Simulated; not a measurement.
# Te4O: from a guess to a relaxed structure, part 3 of 4

The task: take a trial cell of Te4O to zero force and stress.

DFT PBE, scalar-relativistic, plane waves, PAW. The steps go on from the part before.

## Step 4: Another rough relaxation

The end of the coarse run is made exact in the group found at a tolerance of 0.06 Å and reduced to its primitive cell.

input.yaml reads:

```yaml
crystal:
  lattice:
    - [5.9407137976, 0.0, 0.0]
    - [-2.9703568988, 5.1448090654, 0.0]
    - [0.0, 0.0, 5.2776820723]
  atoms:
    - { symbol: Te, position: [0.6325115578, 0.0, 0.5] }
    - { symbol: Te, position: [0.0, 0.6325115578, 0.5] }
    - { symbol: Te, position: [0.3674884422, 0.3674884422, 0.5] }
    - { symbol: Te, position: [0.0, 0.0, 0.0] }
    - { symbol: O, position: [0.0, 0.0, 0.5] }
basis:
  ecutwfc: 420
kpoints:
  mp_grid: { grid: [3, 3, 4] }
hamiltonian:
  xc: pbe
scf:
  occupations: { method: gaussian, width: 0.1 }
  lower_state_search: "off"
output:
  forces: true
  stress: true
  eigenvalues: true
relax:
  adjacent_minimum: "off"
  f_tol: 0.04
  max_steps: 70
  cell: { stress_tol: 0.4 }
```

Command:

```
> dft run input.yaml --threads 1 --pin off --max-ram 2560MiB --backend cpu --events-out ev --progress --plain --runs-dir out
```

Output, cut to the lines that bear on the results:

```text
[...]
relax step   7: F+E_penalty+E_count = -28483.57261470 eV  Δ(F+E_penalty+E_count) = +3.702e-3 eV  max|allowed force component| = 5.860e-4 eV/Å  Δτ_max = 0.0000 Å  P = -0.036 GPa  Ω = 151.687 Å³  stress off target by 8.07e-2 GPa  SCF on the basis re-selected at this cell (its energy is not [...]
SCF converged after 7 iterations
Free energy (F): -28483.572615 eV
[...]
E sigma→0 (E₀):  -28483.555736 eV
[...]
    - [5.66289833467505e-18, 1.4232309871011901e-33, 4.981429172166485]
  atoms:
    - { symbol: Te, position: [0.609539060487911, -1.1126919187845358e-18, 0.5] }
    - { symbol: Te, position: [-4.775032684379156e-19, 0.609539060487911, 0.5] }
    - { symbol: Te, position: [0.39046093951208904, 0.39046093951208916, 0.5] }
    - { symbol: Te, position: [-7.242493515878753e-19, -1.1126919187845358e-18, 1.1177185068530131e-35] }
    - { symbol: O, position: [-7.242493515878782e-19, -1.1126919187845358e-18, 0.5] }
```

It took 46 s on 1 thread of Arm Neoverse V1, shared host; peak memory 0.36 GiB.

## Step 5: Full relaxation

The end of the coarse run is made exact in the group found at a tolerance of 0.06 Å and reduced to its primitive cell.

input.yaml reads:

```yaml
crystal:
  lattice:
    - [5.9296958879, 0.0, 0.0]
    - [-2.964847944, 5.1352672757, 0.0]
    - [0.0, 0.0, 4.9814291722]
  atoms:
    - { symbol: Te, position: [0.6095390605, 0.0, 0.5] }
    - { symbol: Te, position: [0.0, 0.6095390605, 0.5] }
    - { symbol: Te, position: [0.3904609395, 0.3904609395, 0.5] }
    - { symbol: Te, position: [0.0, 0.0, 0.0] }
    - { symbol: O, position: [0.0, 0.0, 0.5] }
basis:
  ecutwfc: 420
kpoints:
  mp_grid: { grid: [6, 6, 8] }
hamiltonian:
  xc: pbe
scf:
  occupations: { method: gaussian, width: 0.1 }
output:
  forces: true
  stress: true
  eigenvalues: true
  write_density: true
  write_potential: true
  elf: true
  volumetric_format: npy
relax:
  adjacent_minimum: "off"
  f_tol: 0.01
  max_steps: 80
  cell: { stress_tol: 0.05 }
```

Command:

```
> dft run input.yaml --threads 1 --pin off --max-ram 2560MiB --backend cpu --events-out ev --progress --plain --runs-dir out
```

Output:

```text
Warning: RAYON_NUM_THREADS=1 ignored (pool sized by the plan → 1); use --threads N
Engine: dft, aarch64-unknown-linux-gnu
Pseudopotentials: kind: paw
Pseudopotential: Te, paw, valence charge 16, recommended cutoff 420 eV (normal), Te.paw
Pseudopotential: O, paw, valence charge 6, recommended cutoff 420 eV (normal), O.paw
Functional definition: PBE
  parameter kappa = 0.804
  parameter beta = 0.06672455060314922
  exchange = pbe_x(kappa = kappa, mu = beta*pi^2/3)
  correlation = pbe_c(beta = beta)
Crystal: 5 atoms, lattice volume = 151.687 Å³
Basis set: ecut = 420 eV, 2933 PW (Γ), exchange–correlation on 80×80×72 points (8 copies of the dense FFT grid, shifted against one another)
Bands: 42, of which v1, the nominal top of the filled ones, is band 35 counted from 1 (34 counted from 0)
Symmetry: 12 space group operations
Space group: P-62m (ITA 189), of the structure as read, at distance tolerance 5.3e-5 Å
k-points: 35 of 288 (time reversal used)
Non-local potential: Te, projectors of the file, l = 0: 2, l = 1: 2, l = 2: 2, l = 3: 2
Non-local potential: O, projectors of the file, l = 0: 2, l = 1: 2, l = 2: 1
PAW form: soft (Blöchl's): semilocal exchange-correlation on the pseudo side does not see the compensation charge
PAW one-centre angular grid: Te, 590 points (default); XC on 64 Gauss nodes
PAW one-centre angular grid: O, 110 points (default); XC on 64 Gauss nodes
Initial density: superposition of atomic densities (neutral atoms: chi_scale 0, normalization atom), corrected by the library's trained network
Initial wavefunctions: pseudopotential atomic-orbital guess
Functional: x = pbe(κ = 0.804, μ = 0.2195149727645171), c = pbe(β = 0.06672455060314922)
SCF iter   1: F=—  HF=-28483.280880 eV  |F-HF|=—  |Δ(HF+E_count)|=         —  Δρ=9.46e-3  dr2=2.37e-1  ethr=1.77e-3  ⟨swp⟩=7.6  Hψ=6215  notcnv=0
preconditioner: auto → LDOS  [metal: Δε(μ)=0.053 eV  Ē_g=8.052 eV  σ=0.100 eV  W_gap=0.27  n_scr=26 (ndim 8)  ℏωp=16.0 eV  f_vac=0.123  D(μ)=5.26/eV (n_scr^D=44)  β→1.0]
SCF iter   2: F=—  HF=-28483.245495 eV  |F-HF|=—  |Δ(HF+E_count)|=   3.54e-2  Δρ=2.13e-3  dr2=1.28e-2  ethr=3.38e-4  ⟨swp⟩=2.0  Hψ=2054  notcnv=0  defer=50
SCF iter   3: F=—  HF=-28483.244705 eV  |F-HF|=—  |Δ(HF+E_count)|=   7.90e-4  Δρ=7.06e-4  dr2=1.55e-3  ethr=1.82e-5  ⟨swp⟩=2.0  Hψ=1845  notcnv=0  defer=50
SCF iter   4: F=—  HF=-28483.244482 eV  |F-HF|=—  |Δ(HF+E_count)|=   2.23e-4  Δρ=1.76e-4  dr2=1.36e-4  ethr=2.22e-6  ⟨swp⟩=2.1  Hψ=1910  notcnv=0  defer=50
SCF iter   5: F=—  HF=-28483.244457 eV  |F-HF|=—  |Δ(HF+E_count)|=   2.50e-5  Δρ=4.18e-5  dr2=2.09e-6  ethr=1.95e-7  ⟨swp⟩=2.1  Hψ=2634  notcnv=0  defer=50
SCF iter   6: F=—  HF=-28483.244450 eV  |F-HF|=—  |Δ(HF+E_count)|=   7.71e-6  Δρ=1.16e-5  dr2=2.36e-7  ethr=2.99e-9  ⟨swp⟩=2.0  Hψ=2668  notcnv=0  defer=50
SCF iter   7: F=-28483.244450 eV  HF=-28483.244450 eV  |F-HF|=4.87e-9  |Δ(HF+E_count)|=   5.21e-9  Δρ=3.61e-6  dr2=2.05e-8  ethr=1.43e-10  ⟨swp⟩=15.2  Hψ=10892  notcnv=0
SCF 1 converged in 7 iterations: F = -28483.244450 eV  dr2 = 2.05e-8
relax step   1: F+E_penalty+E_count = -28483.24444973 eV  Δ(F+E_penalty+E_count) = +0.000e0 eV  max|allowed force component| = 7.243e-2 eV/Å  Δτ_max = 0.0000 Å  P = +0.570 GPa  Ω = 151.687 Å³  (7 SCF iters, dr2 threshold 1.00e-7 eV, accepted)
Crystal: 5 atoms, lattice volume = 161.078 Å³
Basis set: ecut = 420 eV, 3167 PW (Γ), exchange–correlation on 80×80×72 points (8 copies of the dense FFT grid, shifted against one another)
Initial density: handed on by an earlier stage of this run
Initial wavefunctions: those handed on with the density
iter 1 solved again at ethr=3.16e-5 eV; its pass at ethr=3.10e-3 eV (dr2=2.21e-2 eV) is discarded
SCF iter   1: F=—  HF=-28483.192948 eV  |F-HF|=—  |Δ(HF+E_count)|=         —  Δρ=4.05e-3  dr2=2.17e-2  ethr=3.16e-5  ⟨swp⟩=2.0  Hψ=7603  notcnv=0
preconditioner: auto → LDOS  [metal: Δε(μ)=0.036 eV  Ē_g=7.820 eV  σ=0.100 eV  W_gap=0.20  n_scr=32 (ndim 8)  ℏωp=15.5 eV  f_vac=0.136  D(μ)=5.59/eV (n_scr^D=44)  β→1.0]
SCF iter   2: F=—  HF=-28483.192699 eV  |F-HF|=—  |Δ(HF+E_count)|=   2.50e-4  Δρ=2.60e-3  dr2=1.21e-2  ethr=3.10e-5  ⟨swp⟩=2.0  Hψ=2691  notcnv=0
SCF iter   3: F=—  HF=-28483.188753 eV  |F-HF|=—  |Δ(HF+E_count)|=   3.95e-3  Δρ=5.39e-4  dr2=5.85e-4  ethr=1.73e-5  ⟨swp⟩=2.0  Hψ=2527  notcnv=0
SCF iter   4: F=—  HF=-28483.188701 eV  |F-HF|=—  |Δ(HF+E_count)|=   5.18e-5  Δρ=1.23e-4  dr2=4.80e-5  ethr=8.35e-7  ⟨swp⟩=2.0  Hψ=2511  notcnv=0
SCF iter   5: F=—  HF=-28483.188706 eV  |F-HF|=—  |Δ(HF+E_count)|=   5.36e-6  Δρ=2.66e-5  dr2=2.90e-6  ethr=6.86e-8  ⟨swp⟩=2.0  Hψ=1694  notcnv=0
SCF iter   6: F=-28483.188706 eV  HF=-28483.188706 eV  |F-HF|=8.07e-9  |Δ(HF+E_count)|=   2.13e-7  Δρ=6.34e-6  dr2=7.43e-8  ethr=7.14e-10  ⟨swp⟩=12.6  Hψ=11425  notcnv=0
SCF 2 converged in 6 iterations: F = -28483.188706 eV  dr2 = 7.43e-8
relax step   2: F+E_penalty+E_count = -28483.18870627 eV  Δ(F+E_penalty+E_count) = +5.574e-2 eV  max|allowed force component| = 1.544e-1 eV/Å  Δτ_max = 0.0882 Å  P = -1.231 GPa  Ω = 161.078 Å³  energy of the carried Pulay correction = -5.766e-3 eV  (6 SCF iters, dr2 threshold 5.00e-7 eV, rejected (line search))
Crystal: 5 atoms, lattice volume = 154.551 Å³
Basis set: ecut = 420 eV, 2987 PW (Γ), exchange–correlation on 80×80×72 points (8 copies of the dense FFT grid, shifted against one another)
iter 1 solved again at ethr=1.21e-5 eV; its pass at ethr=3.10e-3 eV (dr2=8.48e-3 eV) is discarded
SCF iter   1: F=—  HF=-28483.259632 eV  |F-HF|=—  |Δ(HF+E_count)|=         —  Δρ=2.73e-3  dr2=8.68e-3  ethr=1.21e-5  ⟨swp⟩=2.0  Hψ=7503  notcnv=0
preconditioner: auto → LDOS  [metal: Δε(μ)=0.045 eV  Ē_g=7.941 eV  σ=0.100 eV  W_gap=0.24  n_scr=26 (ndim 8)  ℏωp=15.8 eV  f_vac=0.127  D(μ)=4.88/eV (n_scr^D=26)  β→1.0]
SCF iter   2: F=—  HF=-28483.259458 eV  |F-HF|=—  |Δ(HF+E_count)|=   1.74e-4  Δρ=1.75e-3  dr2=5.08e-3  ethr=1.21e-5  ⟨swp⟩=2.0  Hψ=2734  notcnv=0
SCF iter   3: F=—  HF=-28483.257723 eV  |F-HF|=—  |Δ(HF+E_count)|=   1.73e-3  Δρ=3.28e-4  dr2=1.74e-4  ethr=7.25e-6  ⟨swp⟩=2.0  Hψ=2594  notcnv=0
SCF iter   4: F=—  HF=-28483.257706 eV  |F-HF|=—  |Δ(HF+E_count)|=   1.68e-5  Δρ=7.13e-5  dr2=1.11e-5  ethr=2.49e-7  ⟨swp⟩=2.0  Hψ=2598  notcnv=0
SCF iter   5: F=—  HF=-28483.257698 eV  |F-HF|=—  |Δ(HF+E_count)|=   8.28e-6  Δρ=1.51e-5  dr2=7.70e-7  ethr=1.59e-8  ⟨swp⟩=2.0  Hψ=1807  notcnv=0
SCF iter   6: F=—  HF=-28483.257704 eV  |F-HF|=—  |Δ(HF+E_count)|=   6.43e-6  Δρ=3.43e-6  dr2=2.97e-8  ethr=1.10e-9  ⟨swp⟩=2.0  Hψ=1923  notcnv=0
SCF iter   7: F=—  HF=-28483.257704 eV  |F-HF|=—  |Δ(HF+E_count)|=  5.49e-10  Δρ=1.39e-6  dr2=8.87e-9  ethr=4.24e-11  ⟨swp⟩=2.1  Hψ=2669  notcnv=0
SCF iter   8: F=—  HF=-28483.257704 eV  |F-HF|=—  |Δ(HF+E_count)|=   1.27e-9  Δρ=2.89e-7  dr2=1.13e-10  ethr=1.27e-11  ⟨swp⟩=2.3  Hψ=2181  notcnv=0
SCF iter   9: F=-28483.257704 eV  HF=-28483.257704 eV  |F-HF|=7.28e-12  |Δ(HF+E_count)|=  1.02e-10  Δρ=5.24e-8  dr2=5.87e-12  ethr=1.00e-12  ⟨swp⟩=7.6  Hψ=6994  notcnv=0
SCF 3 converged in 9 iterations: F = -28483.257704 eV  dr2 = 5.87e-12
relax step   3: F+E_penalty+E_count = -28483.25770422 eV  Δ(F+E_penalty+E_count) = -1.325e-2 eV  max|allowed force component| = 4.526e-2 eV/Å  Δτ_max = 0.0308 Å  P = -0.136 GPa  Ω = 154.551 Å³  energy of the carried Pulay correction = -1.796e-3 eV  (9 SCF iters, accepted)
[... 9 lines left out ...]
relax step   4: F+E_penalty+E_count = -28483.25922796 eV  Δ(F+E_penalty+E_count) = -1.524e-3 eV  max|allowed force component| = 3.217e-2 eV/Å  Δτ_max = 0.0067 Å  P = -0.006 GPa  Ω = 153.832 Å³  energy of the carried Pulay correction = -1.348e-3 eV  (5 SCF iters, dr2 threshold 1.28e-7 eV, accepted)
[... 11 lines left out ...]
relax step   5: F+E_penalty+E_count = -28483.26066500 eV  Δ(F+E_penalty+E_count) = -1.437e-3 eV  max|allowed force component| = 6.793e-3 eV/Å  Δτ_max = 0.0128 Å  P = -0.026 GPa  Ω = 153.230 Å³  energy of the carried Pulay correction = -9.715e-4 eV  (6 SCF iters, dr2 threshold 6.47e-8 eV, accepted)
[... 10 lines left out ...]
relax step   6: F+E_penalty+E_count = -28483.26107771 eV  Δ(F+E_penalty+E_count) = -4.127e-4 eV  max|allowed force component| = 3.726e-4 eV/Å  Δτ_max = 0.0013 Å  P = -0.009 GPa  Ω = 153.022 Å³  energy of the carried Pulay correction = -8.410e-4 eV  (5 SCF iters, dr2 threshold 6.28e-8 eV, accepted)
Basis set: ecut = 420 eV, 2951 PW (Γ), exchange–correlation on 90×90×72 points (8 copies of the dense FFT grid, shifted against one another)
Initial wavefunctions: pseudopotential atomic-orbital guess (no wavefunctions were taken with the density)
iter 1 solved again at ethr=1.52e-7 eV; its pass at ethr=3.10e-3 eV (dr2=1.06e-4 eV) is discarded
SCF iter   1: F=—  HF=-28483.260277 eV  |F-HF|=—  |Δ(HF+E_count)|=         —  Δρ=2.00e-4  dr2=2.17e-6  ethr=1.52e-7  ⟨swp⟩=3.5  Hψ=9618  notcnv=0
preconditioner: auto → LDOS  [metal: Δε(μ)=0.020 eV  Ē_g=7.955 eV  σ=0.100 eV  W_gap=0.11  n_scr=26 (ndim 8)  ℏωp=15.9 eV  f_vac=0.123  D(μ)=4.95/eV (n_scr^D=32)  β→1.0]
SCF iter   2: F=—  HF=-28483.262180 eV  |F-HF|=—  |Δ(HF+E_count)|=   1.90e-3  Δρ=2.37e-5  dr2=7.79e-7  ethr=3.10e-9  ⟨swp⟩=3.5  Hψ=3072  notcnv=0
SCF iter   3: F=—  HF=-28483.262179 eV  |F-HF|=—  |Δ(HF+E_count)|=   4.82e-7  Δρ=5.03e-6  dr2=3.10e-8  ethr=1.11e-9  ⟨swp⟩=2.0  Hψ=1967  notcnv=0
SCF iter   4: F=—  HF=-28483.262180 eV  |F-HF|=—  |Δ(HF+E_count)|=   4.60e-7  Δρ=1.86e-6  dr2=5.80e-9  ethr=4.43e-11  ⟨swp⟩=2.0  Hψ=2532  notcnv=0
SCF iter   5: F=—  HF=-28483.262180 eV  |F-HF|=—  |Δ(HF+E_count)|=   1.43e-9  Δρ=8.51e-7  dr2=1.45e-9  ethr=8.29e-12  ⟨swp⟩=2.0  Hψ=2527  notcnv=0
SCF iter   6: F=—  HF=-28483.262180 eV  |F-HF|=—  |Δ(HF+E_count)|=  2.47e-10  Δρ=1.71e-7  dr2=1.22e-10  ethr=2.07e-12  ⟨swp⟩=2.0  Hψ=2518  notcnv=0
SCF iter   7: F=-28483.262180 eV  HF=-28483.262180 eV  |F-HF|=0.00e0  |Δ(HF+E_count)|=  7.28e-12  Δρ=4.88e-8  dr2=8.61e-12  ethr=1.00e-12  ⟨swp⟩=7.4  Hψ=6982  notcnv=0
SCF 7 converged in 7 iterations: F = -28483.262180 eV  dr2 = 8.61e-12
relax step   7: F+E_penalty+E_count = -28483.26217972 eV  Δ(F+E_penalty+E_count) = -1.102e-3 eV  max|allowed force component| = 9.303e-5 eV/Å  Δτ_max = 0.0000 Å  P = +0.000 GPa  Ω = 153.022 Å³  stress off target by 4.45e-2 GPa  SCF on the basis re-selected at this cell (its energy is not comparable with the rows above)  (7 SCF iters)
basis re-selected at this cell: Δ(F+E_penalty+E_count) = -1.102e-3 eV, ΔP = +0.010 GPa vs the last step (what re-selecting the basis moved, of the pressure what is left beyond the Pulay correction that the steps carried, after the strain that the cell walked since its last selection, with what the two solves' SCF thresholds leave and, on support functions, any second-order correction that the steps lacked; it is no measure of the basis error at this ecutwfc). The dense FFT grid was sized anew with the basis: this SCF ran on 45×45×36 points, the steps before it on 40×40×36, so part of this shift can come from that change (see relax.cell in the input reference). This SCF's stress stands 4.45e-2 GPa from its target on what of the cell is left free (relax.cell.stress_tol is 5.00e-2 GPa) and its largest allowed force component is 9.30e-5 eV/Å (relax.f_tol is 1.00e-2 eV/Å): within both
SCF converged after 7 iterations
Free energy (F): -28483.262180 eV
Harris-Foulkes:  -28483.262180 eV  (|F-HF|=0.00e0)
Internal energy: -28483.237412 eV  (E = F + TS)
E sigma→0 (E₀):  -28483.249796 eV
Entropy (-TS):   -0.024767 eV (-4.953 meV/atom)
Fermi energy:    7.625648 eV
--- Per-component energies (eV) ---
  E_band       = -1141.978595
  E_kinetic    = 892.506089
  E_local      = -6300.982987  (includes V_loc(G=0)·N_el)
  E_nonlocal   = -1194.482742
  E_hartree    = 3759.734594
  E_xc         = -568.283192
  E_vxc        = -506.934609  (∫ρ·V_xc dr)
  E_paw        = -18804.611861  (= ΣΔE_a)
  E_vpaw       = -1551.555293  (= ΣTr[D̂ρ^β])
  E_aug_tail   = 0.001600  (compensation charges beyond the density's cutoff)
  E_ewald      = -6267.118913
  E_smearing   = -0.024767  (= −TS)
  E_closure    = -0.000000  (closes the sum)
  Σ components = -28483.262180   (vs F -28483.262180, Δ=0.00e0)
--- Forces (eV/Å), atoms counted from 1 ---
  atom   1  Te    -0.00009303    -0.00000000    -0.00000000
  atom   2  Te     0.00004651    -0.00008056     0.00000000
  atom   3  Te     0.00004651     0.00008056     0.00000000
  atom   4  Te     0.00000000     0.00000000    -0.00000000
  atom   5  O     -0.00000000    -0.00000000     0.00000000
  max |Σ_I F_I| component: 1.28e-16 eV/Å
--- Stress (GPa, compression-positive) ---
        0.022742      -0.000000       0.000000
        0.000000       0.022742      -0.000000
        0.000000      -0.000000      -0.044524
  P = ⅓ Tr σ = 0.0003 GPa (0.003 kbar)
--- Band table (eV; the first three rows and the last of 35) ---
  k-point 0: bands = ["-29.9825", "-29.9202", "-29.9202", "-29.7053", "-29.7053", "-29.6878", "-29.6878", "-29.6773", "-29.6703", "-29.6703", "-29.6562", "-29.5903", "-29.5903", "-29.5875", "-29.4947", "-29.4947", "-29.4806", "-29.4806", "-29.4645", "-29.4645", "-11.5200", "-4.6292", "-2.7267", "-2.7267", "-2.7117", "0.9993", "1.6898", "1.6898", "2.8205", "5.6241", "6.2380", "6.2380", "7.1059", "7.1059", "7.5655", "7.5655", "8.6108", "10.6354", "10.6354", "10.7701", "11.3897", "13.1951"]
  k-point 1: bands = ["-29.9823", "-29.9202", "-29.9202", "-29.7053", "-29.7053", "-29.6878", "-29.6878", "-29.6774", "-29.6703", "-29.6703", "-29.6562", "-29.5904", "-29.5904", "-29.5875", "-29.4947", "-29.4947", "-29.4806", "-29.4806", "-29.4645", "-29.4645", "-11.5120", "-4.6148", "-2.9374", "-2.7128", "-2.7128", "1.4210", "1.7150", "1.7150", "2.8316", "5.4860", "5.9499", "5.9499", "7.0252", "7.0252", "7.7800", "7.7800", "8.5305", "10.4327", "10.6329", "10.6329", "11.8261", "13.1581"]
  k-point 2: bands = ["-29.9818", "-29.9201", "-29.9201", "-29.7053", "-29.7053", "-29.6877", "-29.6877", "-29.6775", "-29.6703", "-29.6703", "-29.6562", "-29.5905", "-29.5905", "-29.5875", "-29.4947", "-29.4946", "-29.4806", "-29.4806", "-29.4644", "-29.4644", "-11.4927", "-4.5724", "-3.3838", "-2.6786", "-2.6786", "1.7795", "1.7795", "2.4366", "2.8585", "5.1915", "5.4125", "5.4125", "7.0169", "7.0169", "7.9001", "7.9001", "8.1173", "9.8913", "10.6406", "10.6406", "12.7481", "12.8265"]
  k-point 34: bands = ["-29.9812", "-29.9199", "-29.9199", "-29.7054", "-29.7054", "-29.6930", "-29.6930", "-29.6891", "-29.6706", "-29.6525", "-29.6525", "-29.5913", "-29.5887", "-29.5887", "-29.4877", "-29.4877", "-29.4807", "-29.4784", "-29.4784", "-29.4655", "-11.4417", "-4.0593", "-4.0593", "-3.8810", "-2.0995", "2.3250", "2.3250", "3.8597", "3.8597", "4.5114", "5.3913", "5.3913", "5.5002", "6.9848", "7.9884", "7.9884", "8.1132", "8.4529", "9.9240", "9.9240", "13.1013", "13.1013"]
--- Relaxed structure (6 steps of the walk, 5 accepted, 1 SCFs on fresh bases) ---
  F+E_penalty+E_count = -28483.26217972 eV   max|allowed force component| = 9.303e-5 eV/Å   (the final SCF, on the basis selected at the relaxed cell)
  cell:  # Å, volume = 153.0218 Å³
    - [5.999280459744995, 2.9206266002615905e-11, 0.0]
    - [-2.9996402298977904, 5.195529282552148, 0.0]
    - [0.0, 0.0, 4.909355490805022]
  atoms:
    - { symbol: Te, position: [0.6112125113711755, 5.134536648212171e-19, 0.5000000000000001] }
    - { symbol: Te, position: [-5.551115123125783e-17, 0.6112125113711755, 0.5000000000000001] }
    - { symbol: Te, position: [0.3887874886288245, 0.38878748862882456, 0.5000000000000001] }
    - { symbol: Te, position: [3.062069280275339e-19, 4.222573487542339e-19, 0.0] }
    - { symbol: O, position: [3.0620692802753234e-19, 4.222573487542321e-19, 0.5000000000000001] }
```

It took 2.8 min on 1 thread of Arm Neoverse V1, shared host; peak memory 0.47 GiB.

Relaxation path:

```
step  energy from step 1 (eV/cell)  largest force component (eV/Å)  pressure (GPa)  volume (Å³)
   1                        0.0000                          0.0724            0.57       151.69
   2                        0.0557                          0.1544           -1.23       161.08
   3                       -0.0133                          0.0453           -0.14       154.55
   4                       -0.0148                          0.0322           -0.01       153.83
   5                       -0.0162                          0.0068           -0.03       153.23
   6                       -0.0166                          0.0004           -0.01       153.02
   7                       -0.0177                          0.0001            0.00       153.02
```

Step 1 is the start. Step 7 repeats the geometry before it on a plane-wave basis chosen anew for that cell, so its energy need not be comparable with the rows above. Step 2 was tried and not accepted.

|  | before | after | change |
| --- | --- | --- | --- |
| a (Å) | 5.930 | 5.999 | +1.2 % |
| b (Å) | 5.930 | 5.999 | +1.2 % |
| c (Å) | 4.981 | 4.909 | -1.4 % |
| volume (Å³/atom) | 30.34 | 30.60 | +0.9 % |
| shortest distance (Å) | 2.315 | 2.332 | +0.7 % |
| space group (0.01 Å) | P-62m | P-62m | same |

The run keeps the 12 symmetry operations of the start, so it could not have lowered the symmetry.

Density in a lattice plane of the grid's cell (edges 6.00 and 6.00 Å, at 0.500 of the third edge), which holds Te and O.

Ten even steps from '0' (0.08 e/Å³) to '9' (16.62 e/Å³):
```
310000000000257630000023
100000000000132100000011
000000000000000000000000
000000000000000000000000
011000000000000000000000
343100000000000000000001
874100000000000000000015
973000000000000000000148
531000000000000000000146
100000000122100000000122
000000002565200000000000
000000025995100000000000
000000136862000000000000
000000124310000000000000
000000001000000000000000
000000000000000000000000
000000000000000000000000
111000000000001232000000
332000000000025763100001
431000000000158962000013
```
Columns run along the first of these edges and rows up along the second, over one cell in 24 and 20 even steps from the bottom left corner. Atoms in the plane (fractional): Te at (0.61, 0.00), Te at (1.00, 0.61), Te at (0.39, 0.39), O at (0.00, 0.00).

ELF in the same plane.

Values, 12 rows by 12 columns:
```
0.80 0.56 0.15 0.21 0.38 0.47 0.26 0.10 0.35 0.29 0.57 0.80
0.38 0.29 0.46 0.50 0.42 0.50 0.49 0.51 0.46 0.15 0.39 0.57
0.34 0.35 0.51 0.54 0.29 0.43 0.54 0.49 0.21 0.07 0.15 0.29
0.02 0.09 0.49 0.43 0.16 0.29 0.42 0.38 0.21 0.21 0.46 0.35
0.01 0.25 0.50 0.31 0.43 0.49 0.47 0.47 0.38 0.49 0.51 0.10
0.32 0.47 0.42 0.54 0.49 0.26 0.32 0.47 0.42 0.54 0.49 0.26
0.47 0.39 0.50 0.50 0.09 0.01 0.26 0.49 0.29 0.43 0.50 0.47
0.21 0.21 0.46 0.35 0.02 0.09 0.49 0.43 0.16 0.29 0.42 0.38
0.07 0.15 0.29 0.36 0.35 0.50 0.54 0.31 0.43 0.54 0.50 0.21
0.39 0.58 0.37 0.29 0.46 0.50 0.42 0.50 0.49 0.51 0.46 0.15
0.78 0.81 0.58 0.15 0.21 0.39 0.47 0.25 0.09 0.35 0.29 0.56
0.34 0.78 0.39 0.07 0.21 0.47 0.32 0.01 0.02 0.34 0.38 0.80
```
Columns run along the first of these edges and rows up along the second, over one cell in 12 and 12 even steps from the bottom left corner. Atoms in the plane (fractional): Te at (0.61, 0.00), Te at (1.00, 0.61), Te at (0.39, 0.39), O at (0.00, 0.00).

Both are smooth fields of the valence electrons: close to the nuclei they are not physical.

Maxima of ELF outside the ion cores: 0.83 in the shell around O, 0.6 Å from O; 0.76 beside Te, off the lines to its neighbours, 1.3 Å from Te.

(Continued in part 4 of 4.)
